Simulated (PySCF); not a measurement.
# CH₇FP₂Si: core binding energies at several levels of theory, part 3 of 4

PySCF 2.14.0. Atoms count from 0. The steps go on from the part before.

## Step 8: Core-electron binding energies: SCAN, X2C

The job: settings as JSON, then the geometry in Å.

```
{"job": {"kind": "xps", "basis": "pcX-1"}, "charge": 0, "multiplicity": 1}
F      0.786939     2.372275    -0.088521
C     -0.331517     1.585432     0.096661
Si    -0.030314    -0.145832    -0.642223
P      1.881711    -1.063032     0.140628
P     -1.877569    -1.383215    -0.203347
H     -1.199999     2.067387    -0.387516
H     -0.550210     1.517135     1.177736
H      0.092896    -0.022547    -2.126148
H      1.487678    -0.887723     1.504608
H      2.570100     0.190463     0.086692
H     -1.491067    -1.652915     1.147154
H     -1.301319    -2.589733    -0.707063
```

With the program's defaults for keys left out, this is: delta-SCF UKS SCAN, pcX-1 on the ionised atom, pcseg-1 elsewhere, spin-free X2C.

Output:

```text
ground state, core basis on atom 0 (F), 127 functions
  cycle   1  E = -1116.33817646  |g| = 5.39e-01
  cycle   2  E = -1116.27423138  |g| = 8.69e-01
  cycle   3  E = -1116.38714257  |g| = 9.34e-02
  cycle   4  E = -1116.38893876  |g| = 3.13e-02
  cycle   5  E = -1116.38921037  |g| = 6.71e-03
  cycle   6  E = -1116.38922035  |g| = 2.79e-03
  cycle   7  E = -1116.38922310  |g| = 4.91e-04
  E(ground) = -1116.46574181 Eh
hole in F 1s of atom 0
  cycle   1  E = -1090.05785101  |g| = 2.57e+00
  cycle   2  E = -1088.47475645  |g| = 2.50e+00
  cycle   3  E = -1090.12179501  |g| = 1.08e+00
  cycle   4  E = -1090.89454515  |g| = 3.08e-01
  cycle   5  E = -1090.92630963  |g| = 1.22e-01
  cycle   6  E = -1090.93386589  |g| = 4.34e-02
  cycle   7  E = -1090.93538296  |g| = 5.16e-03
  cycle   8  E = -1090.93540037  |g| = 2.30e-03
  cycle   9  E = -1090.93540565  |g| = 4.71e-04
  E(ion) = -1091.01754488 Eh   <S^2> = 0.7567   hole on atom = 1.000   binding energy = 692.481 eV
ground state, core basis on atom 1 (C), 127 functions
  cycle   1  E = -1116.39213305  |g| = 4.60e-02
  cycle   2  E = -1116.39177079  |g| = 6.09e-02
  cycle   3  E = -1116.39250133  |g| = 5.72e-03
  cycle   4  E = -1116.39249957  |g| = 4.11e-03
  cycle   5  E = -1116.39250808  |g| = 6.75e-04
  cycle   6  E = -1116.39250778  |g| = 1.46e-04
  E(ground) = -1116.46638665 Eh
hole in C 1s of atom 1
  cycle   1  E = -1105.07426626  |g| = 1.50e+00
  cycle   2  E = -1102.02420032  |g| = 2.53e+00
  cycle   3  E = -1105.20556899  |g| = 9.45e-01
  cycle   4  E = -1105.56422504  |g| = 4.55e-01
  cycle   5  E = -1105.63093516  |g| = 1.62e-01
  cycle   6  E = -1105.63923421  |g| = 4.91e-02
  cycle   7  E = -1105.64091839  |g| = 1.10e-02
  cycle   8  E = -1105.64100799  |g| = 5.52e-03
  cycle   9  E = -1105.64103310  |g| = 2.09e-03
  cycle  10  E = -1105.64103853  |g| = 9.69e-04
  cycle  11  E = -1105.64103950  |g| = 5.27e-04
  cycle  12  E = -1105.64103910  |g| = 1.58e-04
  E(ion) = -1105.71544176 Eh   <S^2> = 0.7730   hole on atom = 1.000   binding energy = 292.548 eV
ground state, core basis on atom 2 (Si), 139 functions
  cycle   1  E = -1116.48958239  |g| = 1.82e-01
  cycle   2  E = -1116.48931131  |g| = 5.40e-02
  cycle   3  E = -1116.48905297  |g| = 5.97e-02
  cycle   4  E = -1116.48998291  |g| = 8.96e-03
  cycle   5  E = -1116.48999697  |g| = 3.75e-03
  cycle   6  E = -1116.48999812  |g| = 2.54e-04
  E(ground) = -1116.52214644 Eh
hole in Si 1s of atom 2
  cycle   1  E = -1047.54497345  |g| = 4.35e+00
  cycle   2  E = -1047.24296044  |g| = 2.29e+00
  cycle   3  E = -1047.72081331  |g| = 1.11e+00
  cycle   4  E = -1048.52613209  |g| = 3.89e-01
  cycle   5  E = -1048.61508026  |g| = 1.51e-01
  cycle   6  E = -1048.62174292  |g| = 6.94e-02
  cycle   7  E = -1048.62378452  |g| = 1.10e-02
  cycle   8  E = -1048.62386249  |g| = 5.08e-03
  cycle   9  E = -1048.62387843  |g| = 1.13e-03
  cycle  10  E = -1048.62387738  |g| = 3.91e-04
  E(ion) = -1048.66521420 Eh   <S^2> = 0.7528   hole on atom = 1.000   binding energy = 1846.481 eV
hole in Si 2p of atom 2
  cycle   1  E = -1112.20120782  |g| = 1.24e+00
  cycle   2  E = -1111.73353467  |g| = 1.33e+00
  cycle   3  E = -1112.42807442  |g| = 4.03e-01
  cycle   4  E = -1112.53508201  |g| = 1.30e-01
  cycle   5  E = -1112.54133772  |g| = 7.36e-02
  cycle   6  E = -1112.54368610  |g| = 9.66e-03
  cycle   7  E = -1112.54372971  |g| = 3.99e-03
  cycle   8  E = -1112.54374108  |g| = 1.47e-03
  cycle   9  E = -1112.54374201  |g| = 4.15e-04
  E(ion) = -1112.58840289 Eh   <S^2> = 0.7534   hole on atom = 1.002   binding energy = 107.043 eV
  2p3/2 = 106.820 eV   2p1/2 = 107.440 eV
ground state, core basis on atom 3 (P), 139 functions
  cycle   1  E = -1116.50795479  |g| = 2.16e-01
  cycle   2  E = -1116.50739852  |g| = 6.08e-02
  cycle   3  E = -1116.50683057  |g| = 7.57e-02
  cycle   4  E = -1116.50876124  |g| = 8.13e-03
  cycle   5  E = -1116.50877458  |g| = 3.94e-03
  cycle   6  E = -1116.50877832  |g| = 5.48e-04
  cycle   7  E = -1116.50877781  |g| = 1.07e-04
  E(ground) = -1116.55241925 Eh
hole in P 1s of atom 3
  cycle   1  E = -1036.34805350  |g| = 4.71e+00
  cycle   2  E = -1035.09959860  |g| = 2.42e+00
  cycle   3  E = -1029.06163168  |g| = 2.39e+00
  cycle   4  E = -1037.45235903  |g| = 2.74e-01
  cycle   5  E = -1037.43887399  |g| = 3.46e-01
  cycle   6  E = -1037.49989029  |g| = 6.14e-02
  cycle   7  E = -1037.50093701  |g| = 2.61e-02
  cycle   8  E = -1037.50126217  |g| = 6.69e-03
  cycle   9  E = -1037.50128164  |g| = 2.50e-03
  cycle  10  E = -1037.50128520  |g| = 4.71e-04
  E(ion) = -1037.54647224 Eh   <S^2> = 0.7520   hole on atom = 1.000   binding energy = 2149.861 eV
hole in P 2p of atom 3
  cycle   1  E = -1111.08296082  |g| = 1.38e+00
  cycle   2  E = -1110.03850006  |g| = 1.55e+00
  cycle   3  E = -1111.23065102  |g| = 5.33e-01
  cycle   4  E = -1111.46576901  |g| = 1.20e-01
  cycle   5  E = -1111.47275503  |g| = 6.26e-02
  cycle   6  E = -1111.47471630  |g| = 2.81e-02
  cycle   7  E = -1111.47503276  |g| = 9.27e-03
  cycle   8  E = -1111.47506966  |g| = 2.63e-03
  cycle   9  E = -1111.47507356  |g| = 1.28e-03
  cycle  10  E = -1111.47507540  |g| = 4.29e-04
  E(ion) = -1111.53027928 Eh   <S^2> = 0.7534   hole on atom = 1.002   binding energy = 136.659 eV
  2p3/2 = 136.430 eV   2p1/2 = 137.317 eV
```

Wall time 51 s (1 thread of Arm Neoverse N1, shared host); peak memory 0.54 GiB.

Binding energies by hole, beside the orbital energy of the ground state; the difference holds orbital relaxation and, for a density functional, its self-interaction error:

```csv
hole,stands for,environment,ΔSCF (eV; 2p as the shell's mean),−ε (eV),⟨S²⟩
F1s on F0,F0,fluorine on an sp3 carbon,692.48,666.0,0.757
C1s on C1,C1,sp3 CH2 bonded to F and Si,292.55,275.6,0.773
Si1s on Si2,Si2,"silicon bonded to C, 2 P, H",1846.48,1793.9,0.753
Si2p on Si2,Si2,"silicon bonded to C, 2 P, H",107.03,96.8,0.753
P1s on P3,"P3, P4","phosphorus bonded to Si, 2 H",2149.86,2092.8,0.752
P2p on P3,"P3, P4","phosphorus bonded to Si, 2 H",136.73,125.8,0.753
```

Each hole run stands for the others of its class of like atoms.

With the spin-orbit splitting: Si2 2p3/2 106.82, 2p1/2 107.44 eV; P3 2p3/2 136.43, 2p1/2 137.32 eV. The table gives each 2p level as the mean over the whole 2p shell (two parts 2p3/2, one part 2p1/2), which differs a little from the single hole in the log.

## Step 9: Core-electron binding energies: SCAN, X2C

The job, as its differences from that of step 8:

```diff
@@ -1,2 +1,2 @@
-{"job": {"kind": "xps", "basis": "pcX-1"}, "charge": 0, "multiplicity": 1}
+{"job": {"kind": "xps", "basis": "def2-TZVP"}, "charge": 0, "multiplicity": 1}
 F      0.786939     2.372275    -0.088521
```

Level: delta-SCF UKS SCAN, def2-TZVP on the ionised atom, pcseg-1 elsewhere, spin-free X2C.

Output:

```text
ground state, core basis on atom 0 (F), 134 functions
  cycle   1  E = -1116.40060060  |g| = 5.27e-01
  cycle   2  E = -1116.32170655  |g| = 9.12e-01
  cycle   3  E = -1116.45024454  |g| = 9.57e-02
  cycle   4  E = -1116.45221823  |g| = 3.05e-02
  cycle   5  E = -1116.45248230  |g| = 6.94e-03
  cycle   6  E = -1116.45249501  |g| = 2.50e-03
  cycle   7  E = -1116.45249726  |g| = 4.72e-04
  E(ground) = -1116.52873285 Eh
hole in F 1s of atom 0
  cycle   1  E = -1090.10528663  |g| = 2.46e+00
  cycle   2  E = -1088.53696588  |g| = 2.28e+00
  cycle   3  E = -1090.05207812  |g| = 1.15e+00
  cycle   4  E = -1090.94163066  |g| = 2.94e-01
  cycle   5  E = -1090.96402545  |g| = 1.33e-01
  cycle   6  E = -1090.97315705  |g| = 4.31e-02
  cycle   7  E = -1090.97463103  |g| = 6.80e-03
  cycle   8  E = -1090.97466609  |g| = 2.22e-03
  cycle   9  E = -1090.97467009  |g| = 5.83e-04
  cycle  10  E = -1090.97466923  |g| = 2.97e-04
  E(ion) = -1091.05694302 Eh   <S^2> = 0.7565   hole on atom = 1.000   binding energy = 693.123 eV
ground state, core basis on atom 1 (C), 134 functions
  cycle   1  E = -1116.41537785  |g| = 6.87e-02
  cycle   2  E = -1116.41382692  |g| = 1.19e-01
  cycle   3  E = -1116.41609715  |g| = 6.53e-03
  cycle   4  E = -1116.41610619  |g| = 2.18e-03
  cycle   5  E = -1116.41610745  |g| = 5.77e-04
  cycle   6  E = -1116.41610850  |g| = 1.18e-04
  E(ground) = -1116.49020885 Eh
hole in C 1s of atom 1
  cycle   1  E = -1105.09677606  |g| = 1.46e+00
  cycle   2  E = -1102.10046572  |g| = 2.37e+00
  cycle   3  E = -1105.13833040  |g| = 1.01e+00
  cycle   4  E = -1105.55896795  |g| = 4.77e-01
  cycle   5  E = -1105.63927661  |g| = 1.71e-01
  cycle   6  E = -1105.64804442  |g| = 5.57e-02
  cycle   7  E = -1105.65029022  |g| = 1.22e-02
  cycle   8  E = -1105.65039925  |g| = 6.02e-03
  cycle   9  E = -1105.65043148  |g| = 2.12e-03
  cycle  10  E = -1105.65044013  |g| = 1.11e-03
  cycle  11  E = -1105.65043887  |g| = 4.79e-04
  E(ion) = -1105.72480870 Eh   <S^2> = 0.7716   hole on atom = 1.000   binding energy = 292.941 eV
ground state, core basis on atom 2 (Si), 136 functions
  cycle   1  E = -1116.44109029  |g| = 4.38e-02
  cycle   2  E = -1116.44070563  |g| = 4.93e-02
  cycle   3  E = -1116.44138843  |g| = 1.11e-02
  cycle   4  E = -1116.44143019  |g| = 2.58e-03
  cycle   5  E = -1116.44143046  |g| = 6.17e-04
  cycle   6  E = -1116.44142963  |g| = 2.02e-04
  E(ground) = -1116.47496801 Eh
hole in Si 1s of atom 2
  cycle   1  E = -1047.47823012  |g| = 2.96e+00
  cycle   2  E = -1047.00381050  |g| = 1.98e+00
  cycle   3  E = -1047.65034843  |g| = 1.00e+00
  cycle   4  E = -1048.39522995  |g| = 2.58e-01
  cycle   5  E = -1048.42913570  |g| = 1.36e-01
  cycle   6  E = -1048.43629064  |g| = 3.51e-02
  cycle   7  E = -1048.43679669  |g| = 9.22e-03
  cycle   8  E = -1048.43685077  |g| = 3.81e-03
  cycle   9  E = -1048.43685702  |g| = 9.02e-04
  cycle  10  E = -1048.43685726  |g| = 5.04e-04
  cycle  11  E = -1048.43685924  |g| = 2.67e-04
  E(ion) = -1048.47929752 Eh   <S^2> = 0.7529   hole on atom = 1.000   binding energy = 1850.256 eV
hole in Si 2p of atom 2
  cycle   1  E = -1112.15265195  |g| = 1.19e+00
  cycle   2  E = -1111.57844821  |g| = 1.34e+00
  cycle   3  E = -1112.34625288  |g| = 4.48e-01
  cycle   4  E = -1112.48247032  |g| = 1.30e-01
  cycle   5  E = -1112.48833088  |g| = 7.94e-02
  cycle   6  E = -1112.49104307  |g| = 1.07e-02
  cycle   7  E = -1112.49110333  |g| = 3.37e-03
  cycle   8  E = -1112.49111199  |g| = 1.45e-03
  cycle   9  E = -1112.49111433  |g| = 4.32e-04
  E(ion) = -1112.53850904 Eh   <S^2> = 0.7532   hole on atom = 1.003   binding energy = 107.117 eV
  2p3/2 = 106.898 eV   2p1/2 = 107.509 eV
ground state, core basis on atom 3 (P), 136 functions
  cycle   1  E = -1116.42964110  |g| = 4.46e-02
  cycle   2  E = -1116.42912379  |g| = 5.79e-02
  cycle   3  E = -1116.43029729  |g| = 7.25e-03
  cycle   4  E = -1116.43030572  |g| = 2.76e-03
  cycle   5  E = -1116.43030925  |g| = 2.66e-04
  E(ground) = -1116.47557327 Eh
hole in P 1s of atom 3
  cycle   1  E = -1036.24847254  |g| = 3.19e+00
  cycle   2  E = -1034.34524872  |g| = 2.28e+00
  cycle   3  E = -1029.34257312  |g| = 2.47e+00
  cycle   4  E = -1037.21364874  |g| = 3.16e-01
  cycle   5  E = -1037.22278117  |g| = 3.15e-01
  cycle   6  E = -1037.27285445  |g| = 6.72e-02
  cycle   7  E = -1037.27414874  |g| = 3.17e-02
  cycle   8  E = -1037.27466510  |g| = 6.98e-03
  cycle   9  E = -1037.27468920  |g| = 2.40e-03
  cycle  10  E = -1037.27469483  |g| = 7.11e-04
  cycle  11  E = -1037.27469327  |g| = 3.53e-04
  E(ion) = -1037.32113350 Eh   <S^2> = 0.7519   hole on atom = 1.000   binding energy = 2153.902 eV
hole in P 2p of atom 3
  cycle   1  E = -1111.00059588  |g| = 1.32e+00
  cycle   2  E = -1109.22734836  |g| = 1.70e+00
  cycle   3  E = -1111.02003892  |g| = 6.53e-01
  cycle   4  E = -1111.38080297  |g| = 9.91e-02
  cycle   5  E = -1111.38503646  |g| = 6.41e-02
  cycle   6  E = -1111.38724134  |g| = 2.95e-02
  cycle   7  E = -1111.38758430  |g| = 9.37e-03
  cycle   8  E = -1111.38762270  |g| = 2.15e-03
  cycle   9  E = -1111.38762490  |g| = 1.09e-03
  cycle  10  E = -1111.38762664  |g| = 4.97e-04
  E(ion) = -1111.44545584 Eh   <S^2> = 0.7534   hole on atom = 1.002   binding energy = 136.876 eV
  2p3/2 = 136.652 eV   2p1/2 = 137.525 eV
```

Wall time 58 s (1 thread of Arm Neoverse N1, shared host); peak memory 0.54 GiB.

Binding energies by hole, beside the orbital energy of the ground state; the difference holds orbital relaxation and, for a density functional, its self-interaction error:

```csv
hole,stands for,environment,ΔSCF (eV; 2p as the shell's mean),−ε (eV),⟨S²⟩
F1s on F0,F0,fluorine on an sp3 carbon,693.12,666.6,0.757
C1s on C1,C1,sp3 CH2 bonded to F and Si,292.94,275.6,0.772
Si1s on Si2,Si2,"silicon bonded to C, 2 P, H",1850.26,1794.8,0.753
Si2p on Si2,Si2,"silicon bonded to C, 2 P, H",107.10,96.7,0.753
P1s on P3,"P3, P4","phosphorus bonded to Si, 2 H",2153.90,2093.9,0.752
P2p on P3,"P3, P4","phosphorus bonded to Si, 2 H",136.94,125.9,0.753
```

Each hole run stands for the others of its class of like atoms.

With the spin-orbit splitting: Si2 2p3/2 106.90, 2p1/2 107.51 eV; P3 2p3/2 136.65, 2p1/2 137.53 eV. The table gives each 2p level as the mean over the whole 2p shell (two parts 2p3/2, one part 2p1/2), which differs a little from the single hole in the log.

(Continued in part 4 of 4.)
